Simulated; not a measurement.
**CH5ClSn: molecular dynamics**

Purpose: to follow the molecule's vibrations and see whether its bonds hold. The start is relaxed first. Runs: 250 steps of 0.5 fs under a Langevin thermostat at 1000 K; 250 steps of 0.5 fs at constant energy (fourth-order Milne integrator), with velocities drawn for 1500 K. SMILES of the start: [CH3][SnH2][Cl].

Method: RHF/def2-SVP.

## 1. The system as given

Bond lengths: Sn1–Cl2 2.410 Å, Sn1–H3 1.740 Å, Sn1–C4 2.148 Å, C4–H5 1.110 Å, C4–H6 1.110 Å, C4–H7 1.110 Å, Sn1–H8 1.739 Å. Angles: Cl2–Sn1–H3 109.4°, Cl2–Sn1–C4 109.5°, Cl2–Sn1–H8 109.5°, H3–Sn1–C4 109.5°, H3–Sn1–H8 109.5°, C4–Sn1–H8 109.5°, Sn1–C4–H5 109.5°, Sn1–C4–H6 109.5°, Sn1–C4–H7 109.5°, H5–C4–H6 109.4°, H5–C4–H7 109.4°, H6–C4–H7 109.4°.

Structure file:

```xyz
8

Sn    0.0000    0.0000    0.0000
Cl    0.0000    0.0000    2.4100
H     1.6408    0.0000   -0.5794
C    -1.0126    1.7544   -0.7160
H    -2.0653    1.5008   -0.9603
H    -0.9943    2.5391    0.0690
H    -0.5023    2.1310   -1.6269
H    -0.8195   -1.4198   -0.5794
```

## 2. Preparing the start

input.yaml reads:

```yaml
crystal:
  periodic: [false, false, false]
  atoms:
    - { symbol: Sn, position_ang: [0.0, 0.0, 0.0] }
    - { symbol: Cl, position_ang: [0.0, 0.0, 2.41] }
    - { symbol: H, position_ang: [1.6408, 0.0, -0.5794] }
    - { symbol: C, position_ang: [-1.0126, 1.7544, -0.716] }
    - { symbol: H, position_ang: [-2.0653, 1.5008, -0.9603] }
    - { symbol: H, position_ang: [-0.9943, 2.5391, 0.069] }
    - { symbol: H, position_ang: [-0.5023, 2.131, -1.6269] }
    - { symbol: H, position_ang: [-0.8195, -1.4198, -0.5794] }
basis:
  gaussian: { orbitals: def2-SVP }
hamiltonian:
  xc: hf
relax:
  f_tol: 0.02
  max_steps: 40
output:
  orbitals: {}
```

Command:

```bash
$ dft run input.yaml --threads 1 --pin off --max-ram 2048MiB --backend cpu --events-out ev --progress --plain --runs-dir out
```

Standard output, shortened:

```text
Warning: RAYON_NUM_THREADS=1 ignored (pool sized by the plan → 1); use --threads N
[...]
Functional definition: HF
[...]
978 factors; integrals over basis functions are off by at most 3.2e-4 eV
[...]
mean field -19414.69394575 eV, -713.4768427542 hartree, gradient 4.7e-5 eV, S^2 0.000000; 0 other end points of the search recorded, 0 dependent functions left out
[...]
reference -19414.69394575 eV, -713.4768427542 hartree; 25, 25 occupied and 58, 58 virtual orbitals, 978 factors
relax step   1: F+E_penalty+E_count = -19414.69394575 eV  Δ(F+E_penalty+E_count) = +0.000e0 eV  max|allowed force component| = 6.748e-1 eV/Å  Δτ_max = 0.0000 Å  (35 SCF iters, accepted)
[...]
relax step   3: F+E_penalty+E_count = -19414.78538702 eV  Δ(F+E_penalty+E_count) = -8.169e-2 eV  max|allowed force component| = 1.404e-1 eV/Å  Δτ_max = 0.0926 Å  (30 SCF iters, accepted)
[...]
relax step   5: F+E_penalty+E_count = -19414.78870899 eV  Δ(F+E_penalty+E_count) = -4.046e-4 eV  max|allowed force component| = 1.030e-2 eV/Å  Δτ_max = 0.0131 Å  (24 SCF iters, accepted)
[...]
relax step   7: F+E_penalty+E_count = -19414.79160728 eV  Δ(F+E_penalty+E_count) = -1.228e-3 eV  max|allowed force component| = 8.071e-2 eV/Å  Δτ_max = 0.0232 Å  (32 SCF iters, accepted)
[...]
relax step   9: F+E_penalty+E_count = -19414.79460100 eV  Δ(F+E_penalty+E_count) = -1.456e-3 eV  max|allowed force component| = 7.641e-2 eV/Å  Δτ_max = 0.0192 Å  (33 SCF iters, accepted)
[...]
relax step  10: F+E_penalty+E_count = -19414.79609086 eV  Δ(F+E_penalty+E_count) = -1.490e-3 eV  max|allowed force component| = 1.659e-2 eV/Å  Δτ_max = 0.0484 Å  (31 SCF iters, accepted)
[...]
relax step  11: F+E_penalty+E_count = -19414.79579648 eV  Δ(F+E_penalty+E_count) = +2.944e-4 eV  max|allowed force component| = 2.057e-1 eV/Å  Δτ_max = 0.1064 Å  (31 SCF iters, rejected (line search))
```

## 3. More of the same log: start relaxed

Output, continued, shortened:

```text
[...]
978 factors; integrals over basis functions are off by at most 3.9e-4 eV
mean field -19414.79690709 eV, -713.4806265135 hartree, gradient 5.6e-5 eV, S^2 0.000000; 0 other end points of the search recorded, 0 dependent functions left out
[...]
reference -19414.79690709 eV, -713.4806265135 hartree; 25, 25 occupied and 58, 58 virtual orbitals, 978 factors
relax step  12: F+E_penalty+E_count = -19414.79690709 eV  Δ(F+E_penalty+E_count) = -8.162e-4 eV  max|allowed force component| = 2.349e-2 eV/Å  Δτ_max = 0.0517 Å  (31 SCF iters, accepted)
[...]
relax step  17: F+E_penalty+E_count = -19414.79750024 eV  Δ(F+E_penalty+E_count) = +1.467e-5 eV  max|allowed force component| = 4.939e-2 eV/Å  Δτ_max = 0.0238 Å  (32 SCF iters, rejected (line search))
[...]
reference -19414.79768525 eV, -713.4806551103 hartree; 25, 25 occupied and 58, 58 virtual orbitals, 978 factors
Total energy: -19414.79768525 eV, -713.4806551103 hartree
Atom 0 at     0.025851     0.003064    -0.064344 Å, force     0.001236    -0.004481    -0.000319 eV/Å
Atom 1 at    -0.256958    -0.127134     2.287972 Å, force    -0.000952     0.000849    -0.002100 eV/Å
Atom 2 at     1.709015     0.082207    -0.323318 Å, force    -0.000530     0.002839     0.001072 eV/Å
Atom 3 at    -1.013456     1.766684    -0.714715 Å, force    -0.000796     0.005174     0.000307 eV/Å
Atom 4 at    -2.080004     1.664513    -0.515075 Å, force     0.011436     0.003042    -0.002100 eV/Å
Atom 5 at    -0.634934     2.636823    -0.178599 Å, force    -0.005108    -0.007286    -0.008342 eV/Å
Atom 6 at    -0.865038     1.916741    -1.785168 Å, force    -0.004125    -0.001521     0.011988 eV/Å
Atom 7 at    -0.637676    -1.437398    -0.689753 Å, force    -0.001162     0.001385    -0.000506 eV/Å
Dipole moment:    -0.011181     0.175684    -0.657829 e Å
```

Run time: 37 s. Hardware: 1 thread of Arm Neoverse V2, shared host; peak memory 0.16 GiB.

Step by step:

| step | energy from step 1 (eV) | largest force component (eV/Å) |
| --- | --- | --- |
| 1 | 0.0000 | 0.6748 |
| 2 | -0.0097 | 0.6913 |
| 3 | -0.0914 | 0.1404 |
| 4 | -0.0944 | 0.0283 |
| 5 | -0.0948 | 0.0103 |
| 6 | -0.0964 | 0.1354 |
| 7 | -0.0977 | 0.0807 |
| 8 | -0.0992 | 0.1659 |
| 9 | -0.1007 | 0.0764 |
| 10 | -0.1021 | 0.0166 |
| 11x | -0.1018 | 0.2057 |
| 12 | -0.1030 | 0.0235 |
| 13x | -0.1017 | 0.2095 |
| 14x | -0.1002 | 0.2493 |
| 15 | -0.1032 | 0.0099 |
| 16 | -0.1036 | 0.0431 |
| 17x | -0.1036 | 0.0494 |
| 18 | -0.1037 | 0.0120 |

Step 1 is the start. 4 steps were tried and not accepted (marked x).

After: Bond lengths: Sn1–Cl2 2.373 Å, Sn1–H3 1.705 Å, Sn1–C4 2.148 Å, C4–H5 1.090 Å, C4–H6 1.090 Å, C4–H7 1.091 Å, Sn1–H8 1.705 Å. Angles: Cl2–Sn1–H3 105.7°, Cl2–Sn1–C4 106.7°, Cl2–Sn1–H8 105.7°, H3–Sn1–C4 113.2°, H3–Sn1–H8 111.6°, C4–Sn1–H8 113.2°, Sn1–C4–H5 109.9°, Sn1–C4–H6 109.8°, Sn1–C4–H7 110.1°, H5–C4–H6 108.9°, H5–C4–H7 109.0°, H6–C4–H7 109.0°.

## 4. Run 1

250 steps of 0.5 fs under a Langevin thermostat at 1000 K, from the relaxed start.

input.yaml reads:

```yaml
crystal:
  periodic: [false, false, false]
  atoms:
    - { symbol: Sn, position_ang: [0.025851, 0.003064, -0.064344] }
    - { symbol: Cl, position_ang: [-0.256958, -0.127134, 2.287972] }
    - { symbol: H, position_ang: [1.709015, 0.082207, -0.323318] }
    - { symbol: C, position_ang: [-1.013456, 1.766684, -0.714715] }
    - { symbol: H, position_ang: [-2.080004, 1.664513, -0.515075] }
    - { symbol: H, position_ang: [-0.634934, 2.636823, -0.178599] }
    - { symbol: H, position_ang: [-0.865038, 1.916741, -1.785168] }
    - { symbol: H, position_ang: [-0.637676, -1.437398, -0.689753] }
basis:
  gaussian: { orbitals: def2-SVP }
hamiltonian:
  xc: hf
md:
  timestep: 0.5
  n_steps: 250
  ensemble: nvt_langevin
  temperature: 1000.0
  initial_velocities: maxwell_boltzmann
  seed: 796316
  friction: 0.005
```

Command:

```bash
$ dft run input.yaml --threads 1 --pin off --max-ram 2048MiB --backend cpu --events-out ev --progress --plain --runs-dir out
```

Standard output, shortened:

```text
Warning: RAYON_NUM_THREADS=1 ignored (pool sized by the plan → 1); use --threads N
[...]
[... 1 set-up line as earlier in the session ...]
[...]
973 factors; integrals over basis functions are off by at most 4.0e-4 eV
[...]
mean field -19414.79768110 eV, -713.4806549578 hartree, gradient 4.8e-5 eV, S^2 0.000000; 0 other end points of the search recorded, 0 dependent functions left out
[...]
reference -19414.79768110 eV, -713.4806549578 hartree; 25, 25 occupied and 58, 58 virtual orbitals, 973 factors
md step     0: t =     0.00 fs  T =   875.0 K  F+E_penalty+E_count = -19414.79768110 eV  E_kin = 0.904820 eV  (33 SCF iters)
[...]
md step    31: t =    15.50 fs  T =   453.6 K  F+E_penalty+E_count = -19414.43235691 eV  E_kin = 0.469034 eV  (31 SCF iters)
[...]
md step    62: t =    31.00 fs  T =   429.3 K  F+E_penalty+E_count = -19414.48282816 eV  E_kin = 0.443883 eV  (32 SCF iters)
[...]
md step    93: t =    46.50 fs  T =   516.7 K  F+E_penalty+E_count = -19414.49445832 eV  E_kin = 0.534317 eV  (31 SCF iters)
[...]
md step   122: t =    61.00 fs  T =   387.3 K  F+E_penalty+E_count = -19414.42520268 eV  E_kin = 0.400494 eV  (31 SCF iters)
md step   123: t =    61.50 fs  T =   428.0 K  F+E_penalty+E_count = -19414.45049732 eV  E_kin = 0.442616 eV  (31 SCF iters)
```

## 5. The output, continued: dynamics from the start

Output, continued, shortened:

```text
md step   124: t =    62.00 fs  T =   441.5 K  F+E_penalty+E_count = -19414.45371119 eV  E_kin = 0.456585 eV  (32 SCF iters)
[...]
md step   155: t =    77.50 fs  T =   360.8 K  F+E_penalty+E_count = -19414.32003612 eV  E_kin = 0.373107 eV  (31 SCF iters)
[...]
md step   186: t =    93.00 fs  T =   403.4 K  F+E_penalty+E_count = -19414.40325424 eV  E_kin = 0.417110 eV  (32 SCF iters)
[...]
md step   217: t =   108.50 fs  T =   480.7 K  F+E_penalty+E_count = -19414.30168538 eV  E_kin = 0.497127 eV  (33 SCF iters)
[...]
md step   248: t =   124.00 fs  T =   545.2 K  F+E_penalty+E_count = -19414.20472589 eV  E_kin = 0.563744 eV  (32 SCF iters)
md step   249: t =   124.50 fs  T =   569.8 K  F+E_penalty+E_count = -19414.23865964 eV  E_kin = 0.589235 eV  (32 SCF iters)
[...]
md step   250: t =   125.00 fs  T =   590.1 K  F+E_penalty+E_count = -19414.28710053 eV  E_kin = 0.610227 eV  (36 SCF iters)
Total energy: -19414.28710053 eV, -713.4618914681 hartree
Atom 0 at     0.123164     0.084563     0.042415 Å, force     1.674066    -0.038342     1.318890 eV/Å
Atom 1 at    -0.624540     0.283297     2.401176 Å, force     0.449545    -0.165547    -1.373652 eV/Å
Atom 2 at     1.945852     0.130534    -0.046135 Å, force    -1.340760     0.345949     0.379425 eV/Å
Atom 3 at    -0.786568     1.594630    -1.107977 Å, force    -3.199918    -1.317410     0.858045 eV/Å
Atom 4 at    -1.733954     1.227149    -1.621191 Å, force     1.205294     0.527891     0.917622 eV/Å
Atom 5 at    -0.986096     2.452314    -0.493120 Å, force    -0.178432     0.521962     0.097646 eV/Å
Atom 6 at    -0.097971     1.793414    -1.836107 Å, force     1.957413     0.962852    -2.178497 eV/Å
Atom 7 at    -0.095850    -1.447051    -0.553479 Å, force    -0.567207    -0.837355    -0.019478 eV/Å
Dipole moment:    -0.002641     0.121365    -0.721318 e Å
```

Wall time 7.4 min (1 thread of Arm Neoverse V2, shared host); peak memory 0.16 GiB.

## 6. The trajectory

One step in 18; energies are changes from step 0:

| time (fs) | T (K) | potential energy change (meV/atom) |
| --- | --- | --- |
| 0.0 | 875 | 0.0 |
| 9.0 | 417 | 53.7 |
| 18.0 | 400 | 50.1 |
| 27.0 | 364 | 50.5 |
| 36.0 | 423 | 39.4 |
| 45.0 | 474 | 37.8 |
| 54.0 | 341 | 62.2 |
| 63.0 | 425 | 46.6 |
| 72.0 | 451 | 51.1 |
| 81.0 | 396 | 63.5 |
| 90.0 | 497 | 45.0 |
| 99.0 | 369 | 71.2 |
| 108.0 | 447 | 64.6 |
| 117.0 | 518 | 57.1 |
| 125.0 | 590 | 63.8 |

time (fs), T (K) and a bar:
```
      0.0        875 ##############################
      5.5        493 ##########
     11.0        501 ##########
     16.5        394 #####
     21.5        571 ##############
     27.0        364 ###
     32.5        328 #
     38.0        349 ##
     43.5        400 #####
     49.0        438 #######
     54.5        358 ###
     60.0        307 
     65.0        429 ######
     70.5        480 #########
     76.0        313 
     81.5        392 #####
     87.0        575 ##############
     92.5        425 ######
     98.0        384 ####
    103.5        488 ##########
    108.5        481 #########
    114.0        610 ################
    119.5        531 ############
    125.0        590 ###############
```

Maxima of the velocity power spectrum (cm⁻¹, relative height; resolution about 530 cm⁻¹): 670 (97), 2000 (35), 3270 (49).

## 7. Snapshots as a file

Extended XYZ, with forces in eV/Å:

```xyz
8
time_fs=15.5 T=454 dE=0.3653
Sn    0.056   -0.033   -0.062   -0.265    1.533    0.426
Cl   -0.324   -0.028    2.282   -0.424   -0.257    0.205
H     1.708    0.245    0.166    0.334   -0.141   -0.646
C    -1.044    1.827   -0.642    0.227   -0.270   -0.121
H    -2.076    1.705   -0.279    0.195   -0.019   -0.693
H    -0.669    2.701   -0.125    0.519   -0.135    0.732
H    -0.939    2.155   -1.690   -0.569   -0.796    0.143
H    -0.425   -1.515   -0.737   -0.017    0.085   -0.045
8
time_fs=31.0 T=429 dE=0.3149
Sn    0.092   -0.035   -0.035   -0.688    0.551   -0.877
Cl   -0.411    0.066    2.298    0.350   -0.391   -0.250
H     1.733    0.141   -0.508    0.068    0.141    0.546
C    -1.032    1.784   -0.617   -0.091   -1.590    0.639
H    -2.105    1.723   -0.386    0.433   -0.077   -0.001
H    -0.562    2.546   -0.022    0.087    0.630    0.056
H    -0.888    1.921   -1.667    0.092    0.449   -0.737
H    -0.301   -1.514   -0.869   -0.251    0.287    0.624
8
time_fs=47.0 T=489 dE=0.3275
Sn    0.106   -0.029   -0.012   -0.291   -0.925    0.842
Cl   -0.502    0.134    2.287    0.375   -0.119    0.268
H     1.771    0.090   -0.278    0.164   -0.159    0.081
C    -0.950    1.646   -0.588    0.247    2.867   -2.392
H    -2.001    1.534   -0.459   -0.972   -0.438    0.372
H    -0.669    2.556    0.002    0.017   -0.933   -0.480
H    -0.841    1.916   -1.698    0.110   -0.379    1.594
H    -0.676   -1.510   -0.371    0.349    0.087   -0.284
8
time_fs=62.5 T=440 dE=0.3547
Sn    0.116   -0.034    0.028    0.282   -0.464    0.289
Cl   -0.529    0.205    2.267   -0.162   -0.126    0.818
H     1.791   -0.045    0.161    0.369   -0.053   -0.296
C    -0.957    1.637   -0.634   -1.732   -1.088    0.822
H    -1.993    1.185   -0.497    1.089    1.295   -0.169
H    -0.769    2.475    0.012   -0.209    0.209    0.604
H    -0.843    1.977   -1.615    0.196    0.274   -1.895
H    -0.609   -1.492   -0.467    0.168   -0.047   -0.172
8
time_fs=78.0 T=377 dE=0.4792
Sn    0.131   -0.022    0.069    0.584    0.628   -1.355
Cl   -0.533    0.248    2.260   -0.208   -0.396    1.164
H     1.867   -0.131   -0.020   -0.387    0.601    0.269
C    -1.018    1.649   -0.725    2.571    1.275   -0.514
H    -2.070    1.490   -0.707   -0.882   -0.485   -0.352
H    -0.828    2.530   -0.079   -0.019   -0.548   -0.260
H    -0.592    1.917   -1.737   -0.991   -0.360    0.912
H    -0.160   -1.409   -0.827   -0.667   -0.715    0.135
8
time_fs=94.0 T=503 dE=0.3573
Sn    0.133   -0.006    0.083    0.483    2.429   -0.479
Cl   -0.555    0.278    2.297   -0.094   -0.089    0.709
H     1.842    0.467    0.060   -0.799   -0.716   -0.044
C    -0.957    1.694   -0.858   -2.420   -1.909    1.303
H    -2.033    1.361   -0.998    1.264    0.152    0.026
H    -1.069    2.547   -0.201    0.603    0.173    0.323
H    -0.609    1.980   -1.802    0.862    0.518   -1.537
H    -0.429   -1.514   -0.333    0.101   -0.560   -0.300
8
time_fs=109.5 T=638 dE=0.3763
Sn    0.132    0.035    0.072    1.324    0.949    0.395
Cl   -0.598    0.290    2.352    0.094    0.119   -0.350
H     1.904    0.402    0.133   -1.274   -0.397   -0.103
C    -0.885    1.620   -0.992    1.931    1.631   -0.032
H    -1.876    1.381   -1.303   -0.909   -0.176    0.089
H    -0.856    2.347   -0.134   -0.604   -0.336   -1.127
H    -0.360    2.122   -1.884   -0.500   -1.125    1.529
H    -0.267   -1.559   -0.141   -0.063   -0.665   -0.401
8
time_fs=125.0 T=590 dE=0.5106
Sn    0.123    0.085    0.042    1.674   -0.038    1.319
Cl   -0.625    0.283    2.401    0.450   -0.166   -1.374
H     1.946    0.131   -0.046   -1.341    0.346    0.379
C    -0.787    1.595   -1.108   -3.200   -1.317    0.858
H    -1.734    1.227   -1.621    1.205    0.528    0.918
H    -0.986    2.452   -0.493   -0.178    0.522    0.098
H    -0.098    1.793   -1.836    1.957    0.963   -2.179
H    -0.096   -1.447   -0.553   -0.567   -0.837   -0.019
```

Reading of run 1. Against a set 1000 K the second half averages 483 K with a spread of 101 K; 53 meV/atom has gone into potential energy, and a thermostat that acts over some 200 fs has not made it up in 125 fs. The bonds all hold.

## 8. Run 2

250 steps of 0.5 fs at constant energy (fourth-order milne integrator), with velocities drawn for 1500 K, from the relaxed start. H is given a mass of 3.016 u.

Changes to input.yaml since step 4:

```diff
@@ -18,6 +18,6 @@
   n_steps: 250
-  ensemble: nvt_langevin
-  temperature: 1000.0
+  ensemble: nve_milne
+  temperature: 1500.0
   initial_velocities: maxwell_boltzmann
-  seed: 796316
-  friction: 0.005
+  seed: 776542
+  masses: [{ species: H, mass: 3.016 }]
```

Command:

```bash
$ dft run input.yaml --threads 1 --pin off --max-ram 2048MiB --backend cpu --events-out ev --progress --plain --runs-dir out
```

Standard output, shortened:

```text
Warning: RAYON_NUM_THREADS=1 ignored (pool sized by the plan → 1); use --threads N
[...]
[... 1 set-up line as earlier in the session ...]
[...]
973 factors; integrals over basis functions are off by at most 4.0e-4 eV
[...]
mean field -19414.79768110 eV, -713.4806549578 hartree, gradient 4.8e-5 eV, S^2 0.000000; 0 other end points of the search recorded, 0 dependent functions left out
[...]
reference -19414.79768110 eV, -713.4806549578 hartree; 25, 25 occupied and 58, 58 virtual orbitals, 973 factors
md step     0: t =     0.00 fs  T =  1500.0 K  F+E_penalty+E_count = -19414.79768110 eV  E_kin = 1.163340 eV  conserved = -19413.63434111 eV  (33 SCF iters)
[...]
md step    19: t =     9.50 fs  T =   603.1 K  F+E_penalty+E_count = -19414.10191684 eV  E_kin = 0.467741 eV  conserved = -19413.63417549 eV  (33 SCF iters)
[...]
md step    38: t =    19.00 fs  T =   581.7 K  F+E_penalty+E_count = -19414.08535618 eV  E_kin = 0.451178 eV  conserved = -19413.63417784 eV  (31 SCF iters)
[...]
md step    57: t =    28.50 fs  T =   549.2 K  F+E_penalty+E_count = -19414.06006578 eV  E_kin = 0.425906 eV  conserved = -19413.63415988 eV  (33 SCF iters)
[...]
md step    74: t =    37.00 fs  T =   673.7 K  F+E_penalty+E_count = -19414.15667801 eV  E_kin = 0.522484 eV  conserved = -19413.63419435 eV  (33 SCF iters)
md step    75: t =    37.50 fs  T =   697.4 K  F+E_penalty+E_count = -19414.17503775 eV  E_kin = 0.540842 eV  conserved = -19413.63419606 eV  (32 SCF iters)
```

## 9. The log goes on: dynamics from the start

Output, continued, shortened:

```text
md step    76: t =    38.00 fs  T =   741.8 K  F+E_penalty+E_count = -19414.20949707 eV  E_kin = 0.575288 eV  conserved = -19413.63420880 eV  (32 SCF iters)
[...]
md step   100: t =    50.00 fs  T =   753.7 K  F+E_penalty+E_count = -19414.21871440 eV  E_kin = 0.584564 eV  conserved = -19413.63415031 eV  (33 SCF iters)
[...]
md step   124: t =    62.00 fs  T =   717.4 K  F+E_penalty+E_count = -19414.19056469 eV  E_kin = 0.556408 eV  conserved = -19413.63415652 eV  (32 SCF iters)
[...]
md step   148: t =    74.00 fs  T =   837.6 K  F+E_penalty+E_count = -19414.28380230 eV  E_kin = 0.649593 eV  conserved = -19413.63420955 eV  (32 SCF iters)
[...]
md step   171: t =    85.50 fs  T =   690.4 K  F+E_penalty+E_count = -19414.16965044 eV  E_kin = 0.535475 eV  conserved = -19413.63417553 eV  (32 SCF iters)
md step   172: t =    86.00 fs  T =   773.0 K  F+E_penalty+E_count = -19414.23368184 eV  E_kin = 0.599499 eV  conserved = -19413.63418309 eV  (32 SCF iters)
```

## 10. The output, continued: dynamics from the start

The log, continued, shortened:

```text
md step   173: t =    86.50 fs  T =   862.3 K  F+E_penalty+E_count = -19414.30291709 eV  E_kin = 0.668747 eV  conserved = -19413.63417028 eV  (33 SCF iters)
[...]
md step   192: t =    96.00 fs  T =   847.2 K  F+E_penalty+E_count = -19414.29122645 eV  E_kin = 0.657044 eV  conserved = -19413.63418244 eV  (32 SCF iters)
[...]
md step   211: t =   105.50 fs  T =  1060.6 K  F+E_penalty+E_count = -19414.45671340 eV  E_kin = 0.822523 eV  conserved = -19413.63419019 eV  (31 SCF iters)
[...]
md step   230: t =   115.00 fs  T =   732.7 K  F+E_penalty+E_count = -19414.20239244 eV  E_kin = 0.568216 eV  conserved = -19413.63417623 eV  (33 SCF iters)
[...]
md step   249: t =   124.50 fs  T =   465.8 K  F+E_penalty+E_count = -19413.99544159 eV  E_kin = 0.361264 eV  conserved = -19413.63417724 eV  (33 SCF iters)
[...]
md step   250: t =   125.00 fs  T =   465.1 K  F+E_penalty+E_count = -19413.99488635 eV  E_kin = 0.360699 eV  conserved = -19413.63418771 eV  (35 SCF iters)
Total energy: -19413.99488635 eV, -713.4511527950 hartree
Atom 0 at     0.077722     0.000487    -0.062160 Å, force    -2.615481    -0.871208    -0.606950 eV/Å
Atom 1 at    -0.371261    -0.142049     2.259872 Å, force     0.535459     0.282431     0.247649 eV/Å
Atom 2 at     1.622283     0.076595    -0.731065 Å, force     0.450197    -0.006605     0.333391 eV/Å
Atom 3 at    -1.078121     1.841259    -0.685686 Å, force    -3.026277    -3.145721     2.608366 eV/Å
Atom 4 at    -2.010735     2.030666    -0.009887 Å, force     1.946271    -0.594492    -1.163317 eV/Å
Atom 5 at    -0.441758     2.618190    -0.590021 Å, force     2.333785     2.939366     0.402438 eV/Å
Atom 6 at    -1.412754     1.785353    -1.678858 Å, force    -0.436155    -0.276065    -1.599656 eV/Å
Atom 7 at    -0.706292    -1.668147    -0.353371 Å, force     0.812201     1.672294    -0.221921 eV/Å
Dipole moment:     0.187855     0.251719    -0.608068 e Å
```

It took 7.4 min on 1 thread of Arm Neoverse V2, shared host; peak memory 0.16 GiB.

(Part 1 of 2 ends here.)
